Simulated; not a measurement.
# SnTeSe: the cost of one run

Computed with an electronic-structure code (DFT PBE+D3(BJ), scalar-relativistic, plane waves, PAW, unless a step's input says otherwise).

16 further runs of the same task are left out: 16 set aside as unsound or not needed.

## (1) The starting structure

The structure is trigonal, space group P3m1 (No. 156). Conventional cell: a = 4.040 Å, b = 4.040 Å, c = 32.000 Å, α = 90.00°, β = 90.00°, γ = 120.00°. Around Sn (site symmetry 3m) lie 3 Se at 2.76 Å and 3 Te at 2.92 Å. Around Se (site symmetry 3m) lie 3 Sn at 2.76 Å. Te (site symmetry 3m) is surrounded by 3 Sn at 2.92 Å.

Coordinates:

```
Sn Se Te
1.0
     4.04000    0.00000    0.00000
    -2.02000    3.49874    0.00000
     0.00000    0.00000   32.00000
Sn Se Te
1 1 1
Cartesian
  0.0000 0.0000 16.0897
  0.0000 2.3325 17.5739
  2.0200 1.1662 14.3289
```

This is the geometry of the first run shown, built on a cell relaxed beforehand with the same method.

## (2) What is varied

Atoms count from 1 in the order of the input.

The lattice constant and the thickness of a sheet are varied, nothing relaxed.

The axes are (1) lattice constant a of the sheet (both vectors scaled alike): 7 values from 3.777 to 4.092 Å; (2) thickness: height of Se2 above Te3, all heights scaled alike: 7 values from 3.245 to 3.601 Å.

Nothing else is relaxed. Points are written as (first, second).

## (3) The run at (4.040 Å, 3.245 Å)

The sheet is isolated along c: the input cuts the Coulomb interaction between periodic copies.

The input, input.yaml:

```yaml
crystal:
  lattice:
    - [4.04, 0.0, 0.0]
    - [-2.02, 3.4987426313, 0.0]
    - [0.0, 0.0, 32.0]
  atoms:
    - { symbol: Sn, position: [0.0, 0.0, 0.5028021147] }
    - { symbol: Se, position: [0.3333333333, 0.6666666667, 0.5491833537] }
    - { symbol: Te, position: [0.6666666667, 0.3333333333, 0.4477771037] }
  periodic: [true, true, false]
basis:
  ecutwfc: 420
kpoints:
  mp_grid: { grid: [12, 12, 1] }
hamiltonian:
  xc: pbe
  dispersion: d3bj
scf:
  occupations: { method: gaussian, width: 0.1 }
output:
  forces: true
  stress: true
  eigenvalues: true
```

Command:

```bash
> dft run input.yaml --threads 1 --pin off --max-ram 3072MiB --backend cpu --events-out ev --progress --plain --runs-dir out
```

**Question.** How long does this run take on 1 thread of Intel Xeon Platinum 8488C (Sapphire Rapids), shared host, and how much memory does it need?

About 16 s, with a peak of 0.7 GiB.
